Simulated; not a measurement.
**SCl2O2 (sulfuryl chloride): a chain of runs**

Wanted: a series of 54 runs (LC-wPBE/cc-pVDZ, ULC-wPBE/cc-pVDZ, SC-NEVPT2(2,2)/6-31G*, SC-NEVPT2(2,3)/6-31G*, SC-NEVPT2(4,4)/6-31G*, SC-NEVPT2(4,5)/6-31G*, SC-NEVPT2(6,6)/6-31G*, SC-NEVPT2(6,7)/6-31G*, and more) of Cl2O2S and its partners. 

The results are computed with an electronic-structure code.

## 1. The molecule

SCl2O2: 5 atoms, total charge 0, spin state singlet. As SMILES, `O=S(=O)(Cl)Cl`. The shape is that of a PBE0-D4/def2-TZVP optimisation.

Bond lengths: O1–S2 1.415 Å, S2–O3 1.416 Å, S2–Cl4 2.013 Å, S2–Cl5 2.013 Å. Angles: O1–S2–O3 123.0°, O1–S2–Cl4 107.8°, O1–S2–Cl5 107.8°, O3–S2–Cl4 107.8°, O3–S2–Cl5 107.8°, Cl4–S2–Cl5 100.5°.

## 2. A single-point energy at LC-wPBE/cc-pVDZ (xc omega 0.05) (run 1)

Input file job.yaml:

```yaml
crystal:
  periodic: [false, false, false]
  atoms:
    - symbol: O
      position_ang: [0.866100, 0.300300, -1.246600]
    - symbol: S
      position_ang: [-0.068500, 0.126800, -0.197800]
    - symbol: O
      position_ang: [-1.381700, 0.653700, -0.241000]
    - symbol: Cl
      position_ang: [-0.209600, -1.845200, 0.179900]
    - symbol: Cl
      position_ang: [0.793700, 0.764400, 1.505600]
basis:
  gaussian:
    orbitals: cc-pVDZ
hamiltonian:
  xc: {name: LC-wPBE, parameters: {omega: 0.05/bohr}}
```

Run with:

```sh
$ dft run job.yaml --threads 1 --pin off --max-ram 3480MiB --events-out events.jsonl --progress --plain --runs-dir runs
```

Log:

```text
Warning: RAYON_NUM_THREADS=1 ignored (pool sized by the plan → 1); use --threads N
Functional definition: LC-wPBE
  name "LC-wPBE"
  parameter omega = 0.4/bohr
  exchange = pbe_x_sr(omega) + exact_x_lr(omega)
  correlation = pbe_c
  with omega = 0.05/bohr from the input
1049 factors; their error is unknown
37 factors; integrals over basis functions are off by at most 1.3e-7 eV
mean field evaluation 1: about -39946.1150 eV, gradient 7.8e1 eV
mean field evaluation 2: about -39883.5303 eV, gradient 1.9e2 eV
mean field evaluation 4: about -39956.4413 eV, gradient 1.2e1 eV
mean field evaluation 8: about -39956.8230 eV, gradient 1.2e-1 eV
mean field evaluation 16: about -39956.7484 eV, gradient 2.8e-5 eV
mean field -39956.74842206 eV, -1468.3834208541 hartree, gradient 2.8e-5 eV, S^2 0.000000; 0 other end points of the search recorded, 0 dependent functions left out
reference -39956.74842246 eV, -1468.3834208685 hartree; 33, 33 occupied and 49, 49 virtual orbitals, 1049 factors
Total energy: -39956.74842246 eV, -1468.3834208685 hartree
```

Run time: 3.3 s. Hardware: 1 thread of Arm Neoverse V1, shared host; peak memory 0.13 GiB.

## 3. The Cl atom: the energy at ULC-wPBE/cc-pVDZ (xc omega 0.05) (run 2)

Input file in.yaml:

```yaml
crystal:
  periodic: [false, false, false]
  atoms:
    - {symbol: Cl, position_ang: [0.000000, 0.000000, 0.000000]}
basis:
  gaussian:
    orbitals: cc-pVDZ
magnetization:
  spin_polarized: true
  initial_magnetization: 1
hamiltonian:
  xc: {name: LC-wPBE, parameters: {omega: 0.05/bohr}}
```

Run the same way, it converges to -459.97613 Eh (log not shown).

Runs 3 to 42 aren't shown in full; the table further down has their settings and results.

## 4. The energy at SC-NEVPT2(8,8)/6-31G(d) (Cartesian functions, 3 states averaged) (run 43)

Input file molecule.yaml:

```yaml
crystal:
  periodic: [false, false, false]
  atoms:
    - symbol: O
      position_ang: [0.866100, 0.300300, -1.246600]
    - symbol: S
      position_ang: [-0.068500, 0.126800, -0.197800]
    - symbol: O
      position_ang: [-1.381700, 0.653700, -0.241000]
    - symbol: Cl
      position_ang: [-0.209600, -1.845200, 0.179900]
    - symbol: Cl
      position_ang: [0.793700, 0.764400, 1.505600]
basis:
  gaussian:
    orbitals: "6-31G*"
total_charge: 0
correlation:
  method: sc_nevpt2
  active_space:
    window: {electrons: 8, orbitals: 8}
    states: [{multiplicity: 1, weights: [1, 1, 1]}]
```

Run with:

```sh
$ dft run molecule.yaml --threads 1 --pin off --max-ram 3480MiB --events-out events.jsonl --progress --plain --runs-dir runs
```

Log (excerpt; [...] marks lines left out):

```text
Warning: RAYON_NUM_THREADS=1 ignored (pool sized by the plan → 1); use --threads N
Functional definition: HF
  name "HF"
[...]
1484 factors; integrals over basis functions are off by at most 1.3e-7 eV
[...]
mean field -39894.02994023 eV, -1466.0785591588 hartree, gradient 2.2e-6 eV, S^2 0.000000; 0 other end points of the search recorded, 0 dependent functions left out
reference -39894.02994023 eV, -1466.0785591588 hartree; 33, 33 occupied and 54, 54 virtual orbitals, 1484 factors
state -39895.41273209 eV, -1466.1293758224 hartree
state -39889.29564947 eV, -1465.9045771825 hartree
state -39889.20398540 eV, -1465.9012085900 hartree
state -39895.41273209 eV, -1466.1293758224 hartree; corrected -39914.45831201 eV, -1466.8292879747 hartree
state -39889.29564947 eV, -1465.9045771825 hartree; corrected -39908.30044870 eV, -1466.6029906721 hartree
state -39889.20398540 eV, -1465.9012085900 hartree; corrected -39908.18529447 eV, -1466.5987588322 hartree
Total energy: -39910.31468506 eV, -1466.6770124930 hartree
```

Wall time 44 s (1 thread of Arm Neoverse V1, shared host); peak memory 0.34 GiB.

The roots found:

| excited state | energy (eV) | label |
| --- | --- | --- |
| 1 | 6.158 | A |
| 2 | 6.273 | A |

Runs 44 to 53 aren't shown in full; the table further down has their settings and results.

## 5. The triplet: a single-point energy at UHSE06/pcseg-2 (xc a 0.4) (run 54)

Input file molecule.yaml:

```yaml
crystal:
  periodic: [false, false, false]
  atoms:
    - {symbol: O, position_ang: [0.866100, 0.300300, -1.246600]}
    - {symbol: S, position_ang: [-0.068500, 0.126800, -0.197800]}
    - {symbol: O, position_ang: [-1.381700, 0.653700, -0.241000]}
    - {symbol: Cl, position_ang: [-0.209600, -1.845200, 0.179900]}
    - {symbol: Cl, position_ang: [0.793700, 0.764400, 1.505600]}
basis:
  gaussian:
    orbitals: pcseg-2
magnetization:
  spin_polarized: true
  initial_magnetization: 2
hamiltonian:
  xc: {name: HSE06, parameters: {a: 0.4}}
```

Run with:

```sh
$ dft run molecule.yaml --threads 1 --pin off --max-ram 3480MiB --events-out events.jsonl --progress --plain --runs-dir runs
```

Log (excerpt; [...] marks lines left out):

```text
Warning: RAYON_NUM_THREADS=1 ignored (pool sized by the plan → 1); use --threads N
Functional definition: HSE06
  name "HSE06"
[...]
  with a = 0.4 from the input
1212 factors; their error is unknown
65 factors; integrals over basis functions are off by at most 4.5e-7 eV
[...]
mean field -39956.09311499 eV, -1468.3593387631 hartree, gradient 4.2e-6 eV, S^2 2.014721; 15 other end points of the search recorded, 0 dependent functions left out
reference -39956.09314259 eV, -1468.3593397774 hartree; 34, 32 occupied and 128, 130 virtual orbitals, 1212 factors
Total energy: -39956.09314259 eV, -1468.3593397774 hartree
```

Wall time 2.3 min (1 thread of Arm Neoverse V1, shared host); peak memory 0.79 GiB.

## 6. Overview of the runs

| run | level | xc omega | Cartesian functions | partner | energy (Eh) | wall time |
| --- | --- | --- | --- | --- | --- | --- |
| 1 | LC-wPBE/cc-pVDZ (xc omega 0.05) | 0.05 | no | base | -1468.383421 | 3.3 s |
| 2 | ULC-wPBE/cc-pVDZ (xc omega 0.05) | 0.05 | no | atoms | -459.976126 | 0.59 s |
| 3 | ULC-wPBE/cc-pVDZ (xc omega 0.05) | 0.05 | no | atoms | -74.992526 | 0.3 s |
| 4 | ULC-wPBE/cc-pVDZ (xc omega 0.05) | 0.05 | no | atoms | -397.956245 | 0.71 s |
| 5 | LC-wPBE/cc-pVDZ (xc omega 0.1) | 0.1 | no | base | -1468.393777 | 3.3 s |
| 6 | ULC-wPBE/cc-pVDZ (xc omega 0.1) | 0.1 | no | atoms | -459.979168 | 0.55 s |
| 7 | ULC-wPBE/cc-pVDZ (xc omega 0.1) | 0.1 | no | atoms | -74.994026 | 0.33 s |
| 8 | ULC-wPBE/cc-pVDZ (xc omega 0.1) | 0.1 | no | atoms | -397.959095 | 0.56 s |
| 9 | LC-wPBE/cc-pVDZ (xc omega 0.15) | 0.15 | no | base | -1468.408861 | 3 s |
| 10 | ULC-wPBE/cc-pVDZ (xc omega 0.15) | 0.15 | no | atoms | -459.984206 | 0.35 s |
| 11 | ULC-wPBE/cc-pVDZ (xc omega 0.15) | 0.15 | no | atoms | -74.996982 | 0.26 s |
| 12 | ULC-wPBE/cc-pVDZ (xc omega 0.15) | 0.15 | no | atoms | -397.963638 | 0.35 s |
| 13 | LC-wPBE/cc-pVDZ (xc omega 0.2) | 0.2 | no | base | -1468.425959 | 2.8 s |
| 14 | ULC-wPBE/cc-pVDZ (xc omega 0.2) | 0.2 | no | atoms | -459.990424 | 0.33 s |
| 15 | ULC-wPBE/cc-pVDZ (xc omega 0.2) | 0.2 | no | atoms | -75.001155 | 0.27 s |
| 16 | ULC-wPBE/cc-pVDZ (xc omega 0.2) | 0.2 | no | atoms | -397.969073 | 0.35 s |
| 17 | LC-wPBE/cc-pVDZ (xc omega 0.3) | 0.3 | no | base | -1468.461542 | 2.8 s |
| 18 | ULC-wPBE/cc-pVDZ (xc omega 0.3) | 0.3 | no | atoms | -460.003989 | 0.33 s |
| 19 | ULC-wPBE/cc-pVDZ (xc omega 0.3) | 0.3 | no | atoms | -75.011521 | 0.27 s |
| 20 | ULC-wPBE/cc-pVDZ (xc omega 0.3) | 0.3 | no | atoms | -397.980546 | 0.33 s |
| 21 | LC-wPBE/cc-pVDZ (xc omega 0.4) | 0.4 | no | base | -1468.495995 | 2.6 s |
| 22 | ULC-wPBE/cc-pVDZ (xc omega 0.4) | 0.4 | no | atoms | -460.017085 | 0.3 s |
| 23 | ULC-wPBE/cc-pVDZ (xc omega 0.4) | 0.4 | no | atoms | -75.022116 | 0.25 s |
| 24 | ULC-wPBE/cc-pVDZ (xc omega 0.4) | 0.4 | no | atoms | -397.991457 | 0.32 s |
| 25 | LC-wPBE/cc-pVDZ (xc omega 0.5) | 0.5 | no | base | -1468.527471 | 2.9 s |
| 26 | ULC-wPBE/cc-pVDZ (xc omega 0.5) | 0.5 | no | atoms | -460.028970 | 0.33 s |
| 27 | ULC-wPBE/cc-pVDZ (xc omega 0.5) | 0.5 | no | atoms | -75.031003 | 0.28 s |
| 28 | ULC-wPBE/cc-pVDZ (xc omega 0.5) | 0.5 | no | atoms | -398.001589 | 0.35 s |
| 29 | LC-wPBE/cc-pVDZ (xc omega 0.7) | 0.7 | no | base | -1468.579623 | 2.8 s |
| 30 | ULC-wPBE/cc-pVDZ (xc omega 0.7) | 0.7 | no | atoms | -460.049816 | 0.34 s |
| 31 | ULC-wPBE/cc-pVDZ (xc omega 0.7) | 0.7 | no | atoms | -75.041099 | 0.29 s |
| 32 | ULC-wPBE/cc-pVDZ (xc omega 0.7) | 0.7 | no | atoms | -398.021094 | 0.35 s |
| 33 | LC-wPBE/cc-pVDZ (xc omega 1) | 1 | no | base | -1468.642211 | 2.9 s |
| 34 | ULC-wPBE/cc-pVDZ (xc omega 1) | 1 | no | atoms | -460.079297 | 0.34 s |
| 35 | ULC-wPBE/cc-pVDZ (xc omega 1) | 1 | no | atoms | -75.040872 | 0.27 s |
| 36 | ULC-wPBE/cc-pVDZ (xc omega 1) | 1 | no | atoms | -398.052444 | 0.35 s |
| 37 | SC-NEVPT2(2,2)/6-31G* (Cartesian functions, 3 states averaged) | – | yes | base | -1466.650198 (average) | 22 s |
| 38 | SC-NEVPT2(2,3)/6-31G* (Cartesian functions, 3 states averaged) | – | yes | base | -1466.673517 (average) | 38 s |
| 39 | SC-NEVPT2(4,4)/6-31G* (Cartesian functions, 3 states averaged) | – | yes | base | -1466.700387 (average) | 30 s |
| 40 | SC-NEVPT2(4,5)/6-31G* (Cartesian functions, 3 states averaged) | – | yes | base | -1466.696616 (average) | 20 s |
| 41 | SC-NEVPT2(6,6)/6-31G* (Cartesian functions, 3 states averaged) | – | yes | base | -1466.679882 (average) | 43 s |
| 42 | SC-NEVPT2(6,7)/6-31G* (Cartesian functions, 3 states averaged) | – | yes | base | -1466.678161 (average) | 35 s |
| 43 | SC-NEVPT2(8,8)/6-31G* (Cartesian functions, 3 states averaged) | – | yes | base | -1466.677012 (average) | 44 s |
| 44 | SC-NEVPT2(8,9)/6-31G* (Cartesian functions, 3 states averaged) | – | yes | base | -1466.678591 (average) | 56 s |
| 45 | HSE06/pcseg-2 (xc a 0) | – | no | base | -1468.468239 | 4.2 s |
| 46 | UHSE06/pcseg-2 (xc a 0) | – | no | triplet | -1468.304235 | 49 s |
| 47 | HSE06/pcseg-2 (xc a 0.1) | – | no | base | -1468.485637 | 6.6 s |
| 48 | UHSE06/pcseg-2 (xc a 0.1) | – | no | triplet | -1468.314526 | 1.9 min |
| 49 | HSE06/pcseg-2 (xc a 0.2) | – | no | base | -1468.504772 | 6.6 s |
| 50 | UHSE06/pcseg-2 (xc a 0.2) | – | no | triplet | -1468.326610 | 2.8 min |
| 51 | HSE06/pcseg-2 (xc a 0.3) | – | no | base | -1468.525564 | 6.3 s |
| 52 | UHSE06/pcseg-2 (xc a 0.3) | – | no | triplet | -1468.341108 | 2.4 min |
| 53 | HSE06/pcseg-2 (xc a 0.4) | – | no | base | -1468.547966 | 5.7 s |
| 54 | UHSE06/pcseg-2 (xc a 0.4) | – | no | triplet | -1468.359340 | 2.3 min |

Convergence of the lowest excitation energy within this active space of singlet SCl2O2 with the active orbitals, against the last point:

| active orbitals | from the last (eV) | wall time |
| --- | --- | --- |
| (2,2) | -0.5035 | 22 s |
| (2,3) | -0.1881 | 38 s |
| (4,4) | +0.0592 | 30 s |
| (4,5) | +0.1016 | 20 s |
| (6,6) | -0.0077 | 43 s |
| (6,7) | -0.0577 | 35 s |
| (8,8) | -0.0140 | 44 s |
| (8,9) | +0.0000 | 56 s |

## 7. Summary of results

| quantity | value |
| --- | --- |
| triplet, run 54: total energy | -1468.35934 Eh |
| triplet, run 54: ⟨S²⟩ | 2.015 |
| electronic atomisation energy, LC-wPBE/cc-pVDZ (run 5) | 13.287 eV |
| electronic atomisation energy, LC-wPBE/cc-pVDZ (run 9) | 13.139 eV |
| electronic atomisation energy, LC-wPBE/cc-pVDZ (run 17) | 12.244 eV |
| electronic atomisation energy, LC-wPBE/cc-pVDZ (run 21) | 11.596 eV |
| electronic atomisation energy, LC-wPBE/cc-pVDZ (run 25) | 11.046 eV |
| electronic atomisation energy, LC-wPBE/cc-pVDZ (run 29) | 10.251 eV |
| vertical energy of the triplet above the singlet, HSE06/pcseg-2 (run 45) | 4.463 eV |
| vertical energy of the triplet above the singlet, HSE06/pcseg-2 (run 47) | 4.656 eV |

What this shows: For the lowest excitation energy within this active space of singlet SCl2O2 to stay within 0.1 eV of the last point, (6,6) is the first point of the series from which all later ones do (43 s against 56 s). For the lowest excitation energy within this active space of singlet SCl2O2 to stay within 0.02 eV of the last point, (8,8) is the first point of the series from which all later ones do (44 s against 56 s). Totals of different functionals can't be ranked against each other. Rows marked as averages are means over several states, not the energy of one. All runs together took 16 min, the longest 2.8 min.
